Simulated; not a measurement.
# Cu2Sb3: from a guess to a relaxed structure, part 3 of 3

Where does this trial cell of Cu2Sb3 go when cell and atoms are let free?

DFT PBE, scalar-relativistic, plane waves, PAW.

### Step 4. Coarse relaxation, continued

The end of the coarse run is made exact in the group found at a tolerance of 0.06 Å and reduced to its primitive cell.

File input.yaml:

```yaml
crystal:
  lattice:
    - [6.5331616037, 0.0, 0.0]
    - [-3.2665808019, 5.6578839159, 0.0]
    - [0.0, 0.0, 3.9447447073]
  atoms:
    - { symbol: Cu, position: [0.3333333333, 0.6666666667, 0.5] }
    - { symbol: Cu, position: [0.6666666667, 0.3333333333, 0.5] }
    - { symbol: Sb, position: [0.5, 0.0, 0.0] }
    - { symbol: Sb, position: [0.0, 0.5, 0.0] }
    - { symbol: Sb, position: [0.5, 0.5, 0.0] }
basis:
  ecutwfc: 420
kpoints:
  mp_grid: { grid: [3, 3, 4] }
hamiltonian:
  xc: pbe
scf:
  occupations: { method: gaussian, width: 0.1 }
  lower_state_search: "off"
output:
  forces: true
  stress: true
  eigenvalues: true
relax:
  adjacent_minimum: "off"
  f_tol: 0.04
  max_steps: 70
  cell: { stress_tol: 0.4 }
```

On the command line:

```console
$ dft run input.yaml --threads 1 --pin off --max-ram 2560MiB --backend cpu --events-out ev --progress --plain --runs-dir out
```

Output (excerpt; [...] marks lines left out):

```text
[...]
relax step   5: F+E_penalty+E_count = -32702.61548634 eV  Δ(F+E_penalty+E_count) = +1.427e-3 eV  max|allowed force component| = 6.291e-17 eV/Å  Δτ_max = 0.0000 Å  P = -0.011 GPa  Ω = 141.091 Å³  stress off target by 1.16e-2 GPa  SCF on the basis re-selected at this cell (its energy is not [...]
SCF converged after 6 iterations
Free energy (F): -32702.615486 eV
[...]
E sigma→0 (E₀):  -32702.609877 eV
[...]
    - [6.2638140711281896, 2.7677650106955053e-11, 0.0]
    - [-3.1319070355880636, 5.4246221101656, 0.0]
    - [0.0, 0.0, 4.1523115373109825]
  atoms:
    - { symbol: Cu, position: [0.33333333333333337, 0.6666666666666667, 0.5] }
    - { symbol: Cu, position: [0.666666666666667, 0.33333333333333337, 0.5] }
    - { symbol: Sb, position: [0.5000000000000001, 4.0389678347315804e-28, 0.0] }
    - { symbol: Sb, position: [0.0, 0.5000000000000001, 0.0] }
    - { symbol: Sb, position: [0.5, 0.5000000000000001, 0.0] }
```

Wall time 13 s (1 thread of Intel Xeon Platinum 8488C (Sapphire Rapids), shared host); peak memory 0.48 GiB.

### Step 5. Relaxation on the finer mesh

The end of the coarse run is made exact in the group found at a tolerance of 0.06 Å and reduced to its primitive cell.

File input.yaml:

```yaml
crystal:
  lattice:
    - [6.2638140711, 0.0, 0.0]
    - [-3.1319070356, 5.4246221102, 0.0]
    - [0.0, 0.0, 4.1523115373]
  atoms:
    - { symbol: Cu, position: [0.3333333333, 0.6666666667, 0.5] }
    - { symbol: Cu, position: [0.6666666667, 0.3333333333, 0.5] }
    - { symbol: Sb, position: [0.5, 0.0, 0.0] }
    - { symbol: Sb, position: [0.0, 0.5, 0.0] }
    - { symbol: Sb, position: [0.5, 0.5, 0.0] }
basis:
  ecutwfc: 420
kpoints:
  mp_grid: { grid: [6, 6, 10] }
hamiltonian:
  xc: pbe
scf:
  occupations: { method: gaussian, width: 0.1 }
output:
  forces: true
  stress: true
  eigenvalues: true
  write_density: true
  write_potential: true
  elf: true
  volumetric_format: npy
relax:
  adjacent_minimum: "off"
  f_tol: 0.01
  max_steps: 80
  cell: { stress_tol: 0.05 }
```

On the command line:

```console
$ dft run input.yaml --threads 1 --pin off --max-ram 2560MiB --backend cpu --events-out ev --progress --plain --runs-dir out
```

Output:

```text
Warning: RAYON_NUM_THREADS=1 ignored (pool sized by the plan → 1); use --threads N
[... 9 set-up lines as earlier in the session ...]
Crystal: 5 atoms, lattice volume = 141.091 Å³
Basis set: ecut = 420 eV, 2761 PW (Γ), exchange–correlation on 90×90×60 points (8 copies of the dense FFT grid, shifted against one another)
Bands: 50, of which v1, the nominal top of the filled ones, is band 42 counted from 1 (41 counted from 0)
[... 1 set-up line as earlier in the session ...]
Space group: P6/mmm (ITA 191), of the structure as read, at distance tolerance 5.2e-5 Å
k-points: 42 of 360
[... 8 set-up lines as earlier in the session ...]
SCF iter   1: F=—  HF=-32702.329993 eV  |F-HF|=—  |Δ(HF+E_count)|=         —  Δρ=2.96e-3  dr2=8.84e-3  ethr=1.77e-3  ⟨swp⟩=8.9  Hψ=8727  notcnv=0  defer=7
preconditioner: auto → LDOS  [metal: Δε(μ)=0.025 eV  Ē_g=7.453 eV  σ=0.100 eV  W_gap=0.14  n_scr=32 (ndim 8)  ℏωp=19.0 eV  f_vac=0.198  D(μ)=3.05/eV (n_scr^D=20)  β→1.0]
SCF iter   2: F=—  HF=-32702.331839 eV  |F-HF|=—  |Δ(HF+E_count)|=   1.85e-3  Δρ=3.20e-3  dr2=7.64e-3  ethr=1.07e-5  ⟨swp⟩=2.0  Hψ=4220  notcnv=0  defer=25
SCF iter   3: F=—  HF=-32702.331055 eV  |F-HF|=—  |Δ(HF+E_count)|=   7.84e-4  Δρ=2.21e-3  dr2=4.27e-3  ethr=9.20e-6  ⟨swp⟩=2.0  Hψ=3822  notcnv=0  defer=25
SCF iter   4: F=—  HF=-32702.330275 eV  |F-HF|=—  |Δ(HF+E_count)|=   7.80e-4  Δρ=9.24e-4  dr2=7.03e-4  ethr=5.15e-6  ⟨swp⟩=2.0  Hψ=2325  notcnv=0  defer=25
SCF iter   5: F=—  HF=-32702.330134 eV  |F-HF|=—  |Δ(HF+E_count)|=   1.42e-4  Δρ=1.86e-4  dr2=2.80e-5  ethr=8.47e-7  ⟨swp⟩=2.0  Hψ=2515  notcnv=0  defer=25
SCF iter   6: F=—  HF=-32702.330128 eV  |F-HF|=—  |Δ(HF+E_count)|=   5.38e-6  Δρ=1.22e-5  dr2=1.28e-7  ethr=3.37e-8  ⟨swp⟩=2.0  Hψ=2617  notcnv=0  defer=25
SCF iter   7: F=-32702.330128 eV  HF=-32702.330128 eV  |F-HF|=9.20e-10  |Δ(HF+E_count)|=   2.41e-8  Δρ=1.49e-6  dr2=3.27e-9  ethr=1.20e-10  ⟨swp⟩=15.6  Hψ=15719  notcnv=0
SCF 1 converged in 7 iterations: F = -32702.330128 eV  dr2 = 3.27e-9
relax step   1: F+E_penalty+E_count = -32702.33012821 eV  Δ(F+E_penalty+E_count) = +0.000e0 eV  max|allowed force component| = 5.366e-17 eV/Å  Δτ_max = 0.0000 Å  P = +0.696 GPa  Ω = 141.091 Å³  (7 SCF iters, dr2 threshold 1.00e-7 eV, accepted)
Crystal: 5 atoms, lattice volume = 148.613 Å³
Basis set: ecut = 420 eV, 2893 PW (Γ), exchange–correlation on 90×90×60 points (8 copies of the dense FFT grid, shifted against one another)
Initial density: handed on by an earlier stage of this run
Initial wavefunctions: those handed on with the density
iter 1 solved again at ethr=2.50e-5 eV; its pass at ethr=3.10e-3 eV (dr2=2.08e-2 eV) is discarded
SCF iter   1: F=—  HF=-32702.362622 eV  |F-HF|=—  |Δ(HF+E_count)|=         —  Δρ=3.29e-3  dr2=1.99e-2  ethr=2.50e-5  ⟨swp⟩=2.1  Hψ=11910  notcnv=0
preconditioner: auto → LDOS  [metal: Δε(μ)=0.043 eV  Ē_g=7.330 eV  σ=0.100 eV  W_gap=0.24  n_scr=32 (ndim 8)  ℏωp=18.5 eV  f_vac=0.220  D(μ)=2.55/eV (n_scr^D=8)  β→1.0]
SCF iter   2: F=—  HF=-32702.361738 eV  |F-HF|=—  |Δ(HF+E_count)|=   8.84e-4  Δρ=3.38e-3  dr2=9.68e-3  ethr=2.40e-5  ⟨swp⟩=2.0  Hψ=3043  notcnv=0
SCF iter   3: F=—  HF=-32702.361517 eV  |F-HF|=—  |Δ(HF+E_count)|=   2.21e-4  Δρ=2.21e-3  dr2=4.17e-3  ethr=1.17e-5  ⟨swp⟩=2.0  Hψ=4075  notcnv=0
SCF iter   4: F=—  HF=-32702.360513 eV  |F-HF|=—  |Δ(HF+E_count)|=   1.00e-3  Δρ=3.79e-4  dr2=1.25e-4  ethr=5.02e-6  ⟨swp⟩=2.0  Hψ=2874  notcnv=0
SCF iter   5: F=—  HF=-32702.360495 eV  |F-HF|=—  |Δ(HF+E_count)|=   1.82e-5  Δρ=6.13e-5  dr2=4.30e-6  ethr=1.51e-7  ⟨swp⟩=2.0  Hψ=2996  notcnv=0
SCF iter   6: F=—  HF=-32702.360495 eV  |F-HF|=—  |Δ(HF+E_count)|=   5.13e-7  Δρ=2.65e-5  dr2=8.66e-7  ethr=5.18e-9  ⟨swp⟩=2.1  Hψ=3642  notcnv=0
SCF iter   7: F=-32702.360495 eV  HF=-32702.360495 eV  |F-HF|=4.62e-8  |Δ(HF+E_count)|=   1.19e-7  Δρ=7.11e-6  dr2=5.54e-8  ethr=6.02e-10  ⟨swp⟩=13.4  Hψ=16788  notcnv=0
SCF 2 converged in 7 iterations: F = -32702.360495 eV  dr2 = 5.54e-8
relax step   2: F+E_penalty+E_count = -32702.36049491 eV  Δ(F+E_penalty+E_count) = -3.037e-2 eV  max|allowed force component| = 9.992e-17 eV/Å  Δτ_max = 0.0000 Å  P = -1.414 GPa  Ω = 148.613 Å³  energy of the carried Pulay correction = -1.843e-3 eV  (7 SCF iters, dr2 threshold 5.00e-7 eV, accepted)
Crystal: 5 atoms, lattice volume = 143.912 Å³
Basis set: ecut = 420 eV, 2809 PW (Γ), exchange–correlation on 90×90×60 points (8 copies of the dense FFT grid, shifted against one another)
iter 1 solved again at ethr=1.76e-5 eV; its pass at ethr=3.10e-3 eV (dr2=1.46e-2 eV) is discarded
SCF iter   1: F=—  HF=-32702.394981 eV  |F-HF|=—  |Δ(HF+E_count)|=         —  Δρ=3.50e-3  dr2=1.51e-2  ethr=1.76e-5  ⟨swp⟩=2.0  Hψ=11337  notcnv=0
preconditioner: auto → LDOS  [metal: Δε(μ)=0.061 eV  Ē_g=7.378 eV  σ=0.100 eV  W_gap=0.33  n_scr=32 (ndim 8)  ℏωp=18.8 eV  f_vac=0.208  D(μ)=2.43/eV (n_scr^D=8)  β→1.0]
SCF iter   2: F=—  HF=-32702.396517 eV  |F-HF|=—  |Δ(HF+E_count)|=   1.54e-3  Δρ=4.88e-3  dr2=1.90e-2  ethr=1.76e-5  ⟨swp⟩=2.0  Hψ=4048  notcnv=0
SCF iter   3: F=—  HF=-32702.392874 eV  |F-HF|=—  |Δ(HF+E_count)|=   3.64e-3  Δρ=1.29e-3  dr2=1.25e-3  ethr=1.76e-5  ⟨swp⟩=2.0  Hψ=2601  notcnv=0
SCF iter   4: F=—  HF=-32702.392698 eV  |F-HF|=—  |Δ(HF+E_count)|=   1.76e-4  Δρ=2.31e-4  dr2=4.46e-5  ethr=1.50e-6  ⟨swp⟩=2.0  Hψ=2626  notcnv=0
SCF iter   5: F=—  HF=-32702.392700 eV  |F-HF|=—  |Δ(HF+E_count)|=   2.28e-6  Δρ=5.33e-5  dr2=3.06e-6  ethr=5.37e-8  ⟨swp⟩=2.0  Hψ=2749  notcnv=0
SCF iter   6: F=-32702.392700 eV  HF=-32702.392700 eV  |F-HF|=3.70e-8  |Δ(HF+E_count)|=   3.96e-7  Δρ=6.76e-6  dr2=5.95e-8  ethr=6.02e-10  ⟨swp⟩=12.3  Hψ=17313  notcnv=0
SCF 3 converged in 6 iterations: F = -32702.392700 eV  dr2 = 5.95e-8
  Residual-converged pass: ⟨swp⟩=1.0  Hψ=2268  notcnv=0  max |occ|·‖R‖ = 7.0e-9 eV (tolerance 1.0e-8 eV)  dr2=5.95e-8  dr2_onsite=1.81e-8  max |Δocc| = 4.5e-11
relax step   3: F+E_penalty+E_count = -32702.39269957 eV  Δ(F+E_penalty+E_count) = -3.220e-2 eV  max|allowed force component| = 9.622e-17 eV/Å  Δτ_max = 0.0000 Å  P = -0.022 GPa  Ω = 143.912 Å³  energy of the carried Pulay correction = -6.503e-4 eV  (6 SCF iters, dr2 threshold 5.00e-7 eV, accepted)
Basis set: ecut = 420 eV, 2809 PW (Γ), exchange–correlation on 90×90×54 points (8 copies of the dense FFT grid, shifted against one another)
Initial wavefunctions: pseudopotential atomic-orbital guess (no wavefunctions were taken with the density)
iter 1 solved again at ethr=1.99e-7 eV; its pass at ethr=3.10e-3 eV (dr2=1.65e-4 eV) is discarded
SCF iter   1: F=—  HF=-32702.383297 eV  |F-HF|=—  |Δ(HF+E_count)|=         —  Δρ=4.53e-4  dr2=1.28e-5  ethr=1.99e-7  ⟨swp⟩=3.7  Hψ=14132  notcnv=0
preconditioner: auto → LDOS  [metal: Δε(μ)=0.060 eV  Ē_g=7.406 eV  σ=0.100 eV  W_gap=0.32  n_scr=32 (ndim 8)  ℏωp=18.8 eV  f_vac=0.209  D(μ)=2.38/eV (n_scr^D=8)  β→1.0]
SCF iter   2: F=—  HF=-32702.393173 eV  |F-HF|=—  |Δ(HF+E_count)|=   9.88e-3  Δρ=7.24e-5  dr2=8.37e-6  ethr=1.54e-8  ⟨swp⟩=3.9  Hψ=3970  notcnv=0
SCF iter   3: F=—  HF=-32702.393115 eV  |F-HF|=—  |Δ(HF+E_count)|=   5.78e-5  Δρ=5.20e-5  dr2=2.51e-6  ethr=1.01e-8  ⟨swp⟩=2.3  Hψ=2821  notcnv=0
SCF iter   4: F=—  HF=-32702.393138 eV  |F-HF|=—  |Δ(HF+E_count)|=   2.29e-5  Δρ=4.12e-5  dr2=1.42e-6  ethr=3.02e-9  ⟨swp⟩=2.0  Hψ=3752  notcnv=0
SCF iter   5: F=—  HF=-32702.393194 eV  |F-HF|=—  |Δ(HF+E_count)|=   5.61e-5  Δρ=1.30e-5  dr2=1.11e-7  ethr=1.71e-9  ⟨swp⟩=2.3  Hψ=2853  notcnv=0
SCF iter   6: F=—  HF=-32702.393200 eV  |F-HF|=—  |Δ(HF+E_count)|=   5.80e-6  Δρ=2.75e-6  dr2=5.23e-9  ethr=1.33e-10  ⟨swp⟩=2.2  Hψ=2816  notcnv=0
SCF iter   7: F=—  HF=-32702.393200 eV  |F-HF|=—  |Δ(HF+E_count)|=   2.16e-7  Δρ=3.88e-7  dr2=1.50e-10  ethr=6.30e-12  ⟨swp⟩=2.3  Hψ=2882  notcnv=0
SCF iter   8: F=-32702.393200 eV  HF=-32702.393200 eV  |F-HF|=5.82e-11  |Δ(HF+E_count)|=   2.41e-9  Δρ=1.19e-7  dr2=1.48e-11  ethr=1.00e-12  ⟨swp⟩=8.7  Hψ=10955  notcnv=0
SCF 4 converged in 8 iterations: F = -32702.393200 eV  dr2 = 1.48e-11
relax step   4: F+E_penalty+E_count = -32702.39319993 eV  Δ(F+E_penalty+E_count) = -5.004e-4 eV  max|allowed force component| = 7.031e-17 eV/Å  Δτ_max = 0.0000 Å  P = -0.026 GPa  Ω = 143.912 Å³  stress off target by 4.15e-2 GPa  SCF on the basis re-selected at this cell (its energy is not comparable with the rows above)  (8 SCF iters)
basis re-selected at this cell: Δ(F+E_penalty+E_count) = -5.004e-4 eV, ΔP = -0.004 GPa vs the last step (what re-selecting the basis moved, of the pressure what is left beyond the Pulay correction that the steps carried, after the strain that the cell walked since its last selection, with what the two solves' SCF thresholds leave and, on support functions, any second-order correction that the steps lacked; it is no measure of the basis error at this ecutwfc). The dense FFT grid was sized anew with the basis: this SCF ran on 45×45×27 points, the steps before it on 45×45×30, so part of this shift can come from that change (see relax.cell in the input reference). This SCF's stress stands 4.15e-2 GPa from its target on what of the cell is left free (relax.cell.stress_tol is 5.00e-2 GPa) and its largest allowed force component is 7.03e-17 eV/Å (relax.f_tol is 1.00e-2 eV/Å): within both
SCF converged after 8 iterations
Free energy (F): -32702.393200 eV
Harris-Foulkes:  -32702.393200 eV  (|F-HF|=5.82e-11)
Internal energy: -32702.381294 eV  (E = F + TS)
E sigma→0 (E₀):  -32702.387247 eV
Entropy (-TS):   -0.011906 eV (-2.381 meV/atom)
Fermi energy:    7.928899 eV
--- Per-component energies (eV) ---
  E_band       = -1644.702606
  E_kinetic    = 1219.336497
  E_local      = -18739.392542  (includes V_loc(G=0)·N_el)
  E_nonlocal   = 1876.684318
  E_hartree    = 8459.547983
  E_xc         = -591.379929
  E_vxc        = -515.682056  (∫ρ·V_xc dr)
  E_paw        = -17061.394926  (= ΣΔE_a)
  E_vpaw       = -2404.744746  (= ΣTr[D̂ρ^β])
  E_aug_tail   = 0.000537  (compensation charges beyond the density's cutoff)
  E_ewald      = -7865.783232
  E_smearing   = -0.011906  (= −TS)
  E_closure    = 0.000000  (closes the sum)
  Σ components = -32702.393200   (vs F -32702.393200, Δ=0.00e0)
--- Forces (eV/Å), atoms counted from 1 ---
  atom   1  Cu     0.00000000    -0.00000000     0.00000000
  atom   2  Cu    -0.00000000     0.00000000    -0.00000000
  atom   3  Sb     0.00000000     0.00000000     0.00000000
  atom   4  Sb     0.00000000     0.00000000     0.00000000
  atom   5  Sb     0.00000000    -0.00000000     0.00000000
  max |Σ_I F_I| component: 1.85e-17 eV/Å
--- Stress (GPa, compression-positive) ---
       -0.041548       0.000000      -0.000000
       -0.000000      -0.041548      -0.000000
       -0.000000      -0.000000       0.006156
  P = ⅓ Tr σ = -0.0256 GPa (-0.256 kbar)
--- Band table (eV; the first three rows and the last of 42) ---
  k-point 0: bands = ["-104.7232", "-104.7232", "-62.2100", "-62.2099", "-62.0591", "-62.0591", "-62.0588", "-62.0588", "-21.1149", "-21.0915", "-21.0915", "-21.0481", "-21.0130", "-21.0130", "-21.0109", "-21.0109", "-21.0011", "-20.9763", "-20.9763", "-20.9651", "-20.9621", "-20.9591", "-20.9591", "-3.7800", "-0.3999", "-0.3999", "1.1548", "4.4226", "4.4226", "4.4873", "4.4873", "4.7406", "4.9888", "4.9888", "5.2651", "5.2651", "5.4825", "5.6288", "5.6288", "6.1669", "9.6455", "10.4471", "10.4471", "10.8963", "11.2141", "11.6107", "11.6107", "12.1449", "13.2419", "13.5364"]
  k-point 1: bands = ["-104.7232", "-104.7232", "-62.2100", "-62.2100", "-62.0591", "-62.0591", "-62.0588", "-62.0588", "-21.1146", "-21.0915", "-21.0915", "-21.0488", "-21.0130", "-21.0130", "-21.0111", "-21.0111", "-21.0002", "-20.9766", "-20.9766", "-20.9653", "-20.9621", "-20.9582", "-20.9582", "-3.7149", "-0.3601", "-0.3601", "1.2414", "4.3868", "4.3868", "4.4850", "4.4850", "4.6912", "4.9931", "4.9931", "5.2795", "5.2795", "5.4727", "5.5429", "5.7212", "5.7212", "9.7419", "9.7419", "10.3247", "10.8581", "11.1674", "11.2580", "11.6726", "11.6726", "14.4268", "14.4268"]
  k-point 2: bands = ["-104.7232", "-104.7232", "-62.2100", "-62.2100", "-62.0591", "-62.0591", "-62.0588", "-62.0588", "-21.1141", "-21.0913", "-21.0913", "-21.0504", "-21.0129", "-21.0129", "-21.0114", "-21.0114", "-20.9978", "-20.9772", "-20.9772", "-20.9658", "-20.9621", "-20.9558", "-20.9558", "-3.5312", "-0.2510", "-0.2510", "1.4909", "4.0709", "4.2954", "4.2954", "4.4786", "4.4786", "4.9810", "5.0323", "5.0323", "5.3253", "5.3253", "5.4344", "5.9446", "5.9446", "8.5607", "8.5607", "9.3660", "10.8792", "11.3780", "11.8189", "11.8189", "12.6110", "13.4846", "13.4846"]
  k-point 41: bands = ["-104.7232", "-104.7232", "-62.2101", "-62.2101", "-62.0591", "-62.0589", "-62.0589", "-62.0588", "-21.0741", "-21.0681", "-21.0681", "-21.0315", "-21.0315", "-21.0188", "-21.0188", "-21.0186", "-21.0067", "-20.9843", "-20.9750", "-20.9750", "-20.9732", "-20.9732", "-20.9603", "-1.9078", "-1.9078", "-0.1656", "2.9845", "2.9845", "4.0788", "4.0788", "4.4483", "4.5914", "5.0159", "5.0159", "5.3097", "5.3097", "5.3150", "5.6547", "5.9393", "6.8387", "6.9421", "6.9421", "9.3706", "9.3706", "10.3730", "10.3730", "10.7150", "12.3572", "13.7936", "15.3711"]
--- Relaxed structure (3 steps of the walk, 3 accepted, 1 SCFs on fresh bases) ---
  F+E_penalty+E_count = -32702.39319993 eV   max|allowed force component| = 7.031e-17 eV/Å   (the final SCF, on the basis selected at the relaxed cell)
  cell:  # Å, volume = 143.9123 Å³
    - [6.42556126572406, 2.9613161833477555e-11, 1.1586437467602597e-34]
    - [-3.212780632887675, 5.564699289675521, -1.248265152473722e-34]
    - [7.680703390423411e-35, -5.12046892694894e-35, 4.024806477457203]
  atoms:
    - { symbol: Cu, position: [0.3333333333333332, 0.6666666666666667, 0.49999999999999994] }
    - { symbol: Cu, position: [0.6666666666666665, 0.3333333333333332, 0.49999999999999994] }
    - { symbol: Sb, position: [0.4999999999999999, 4.0389678347315804e-28, 0.0] }
    - { symbol: Sb, position: [1.1401641284639e-70, 0.49999999999999994, -2.6727647100921956e-51] }
    - { symbol: Sb, position: [0.4999999999999999, 0.5, -1.1693345606653356e-51] }
```

Wall time 46 s (1 thread of Intel Xeon Platinum 8488C (Sapphire Rapids), shared host); peak memory 0.63 GiB.

The steps of the relaxation:

```csv
step,E - E(step 1) (eV/cell),largest force component (eV/Å),pressure (GPa),volume (Å³)
1,0.0000,0.0000,0.70,141.09
2,-0.0304,0.0000,-1.41,148.61
3,-0.0626,0.0000,-0.02,143.91
4,-0.0631,0.0000,-0.03,143.91
```

Step 1 is the start. Step 4 repeats the geometry before it on a plane-wave basis chosen anew for that cell, so its energy need not be comparable with the rows above.

|  | before | after | change |
| --- | --- | --- | --- |
| a (Å) | 6.264 | 6.426 | +2.6 % |
| b (Å) | 6.264 | 6.426 | +2.6 % |
| c (Å) | 4.152 | 4.025 | -3.1 % |
| volume (Å³/atom) | 28.22 | 28.78 | +2.0 % |
| shortest distance (Å) | 2.753 | 2.737 | -0.6 % |
| space group (0.01 Å) | P6/mmm | P6/mmm | same |

The run keeps the 24 symmetry operations of the start, so it could not have lowered the symmetry.

Density in a lattice plane of the grid's cell (edges 6.43 and 6.43 Å, at 1.000 of the third edge), which holds Sb.

Values in e/Å³, 12 rows by 12 columns:
```
 0.01  0.02  0.05  0.16  0.65  4.52  4.91  0.73  0.16  0.05  0.02  0.01
 0.02  0.05  0.10  0.20  0.44  0.69  0.46  0.21  0.10  0.05  0.02  0.02
 0.09  0.16  0.20  0.20  0.21  0.21  0.21  0.21  0.16  0.09  0.05  0.05
 0.41  0.65  0.44  0.21  0.17  0.21  0.44  0.65  0.41  0.16  0.10  0.16
 4.93  4.52  0.69  0.21  0.21  0.72  4.88  4.58  0.65  0.21  0.21  0.73
21.83  4.91  0.46  0.21  0.44  4.88 20.66  4.88  0.44  0.21  0.46  4.91
 4.93  0.73  0.21  0.21  0.65  4.58  4.88  0.72  0.21  0.21  0.69  4.52
 0.41  0.16  0.10  0.16  0.41  0.65  0.44  0.21  0.17  0.21  0.44  0.65
 0.09  0.05  0.05  0.09  0.16  0.21  0.21  0.21  0.21  0.20  0.20  0.16
 0.02  0.02  0.02  0.05  0.10  0.21  0.46  0.69  0.44  0.20  0.10  0.05
 0.01  0.01  0.02  0.05  0.16  0.73  4.91  4.52  0.65  0.16  0.05  0.02
 0.00  0.01  0.02  0.09  0.41  4.93 21.83  4.93  0.41  0.09  0.02  0.01
```
Columns run along the first of these edges and rows up along the second, over one cell in 12 and 12 even steps from the bottom left corner. Atoms in the plane (fractional): Sb at (0.50, 1.00), Sb at (1.00, 0.50), Sb at (0.50, 0.50).

ELF in the same plane.

Values, 12 rows by 12 columns:
```
0.02 0.07 0.25 0.52 0.37 0.09 0.10 0.36 0.52 0.25 0.07 0.02
0.14 0.25 0.33 0.45 0.36 0.33 0.36 0.44 0.34 0.25 0.14 0.07
0.50 0.52 0.45 0.34 0.29 0.29 0.35 0.45 0.52 0.50 0.25 0.25
0.42 0.37 0.36 0.29 0.15 0.29 0.36 0.37 0.42 0.52 0.34 0.52
0.09 0.09 0.33 0.29 0.29 0.32 0.10 0.10 0.37 0.45 0.44 0.36
0.00 0.10 0.36 0.35 0.36 0.10 0.00 0.10 0.36 0.35 0.36 0.10
0.09 0.36 0.44 0.45 0.37 0.10 0.10 0.32 0.29 0.29 0.33 0.09
0.42 0.52 0.34 0.52 0.42 0.37 0.36 0.29 0.15 0.29 0.36 0.37
0.50 0.25 0.25 0.50 0.52 0.45 0.35 0.29 0.29 0.34 0.45 0.52
0.14 0.07 0.14 0.25 0.34 0.44 0.36 0.33 0.36 0.45 0.33 0.25
0.02 0.02 0.07 0.25 0.52 0.36 0.10 0.09 0.37 0.52 0.25 0.07
0.01 0.02 0.14 0.50 0.42 0.09 0.00 0.09 0.42 0.50 0.14 0.02
```
Columns run along the first of these edges and rows up along the second, over one cell in 12 and 12 even steps from the bottom left corner. Atoms in the plane (fractional): Sb at (0.50, 1.00), Sb at (1.00, 0.50), Sb at (0.50, 0.50).

Both are smooth fields of the valence electrons: close to the nuclei they are not physical.

Maxima of ELF outside the ion cores: 0.57 beside Sb, off the lines to its neighbours, 1.5 Å from Sb.

### Step 6. Results

The summary covers parts 1 to 3. Changes of volume or cell count from the first structure of part 1.

```
                              quantity                                                                       value
symmetry at the end (tolerance 0.05 Å)                                                space group P6/mmm (No. 191)
                     conventional cell  a = 6.426 Å, b = 6.426 Å, c = 4.025 Å, α = 90.00°, β = 90.00°, γ = 120.00°
                                volume                                                               28.78 Å³/atom
              energy over the elements                                                               +0.29 eV/atom
                       gap on the mesh                                                                none (metal)
```

The space group P6/mmm (No. 191) is kept, and the volume per atom grows by 86.9 % from the first guess. The formation energy is positive, so the separate elements lie lower. No finished test with a distortion of lower symmetry is shown, so the end may be a saddle point. Spin-orbit coupling is left out for Sb.
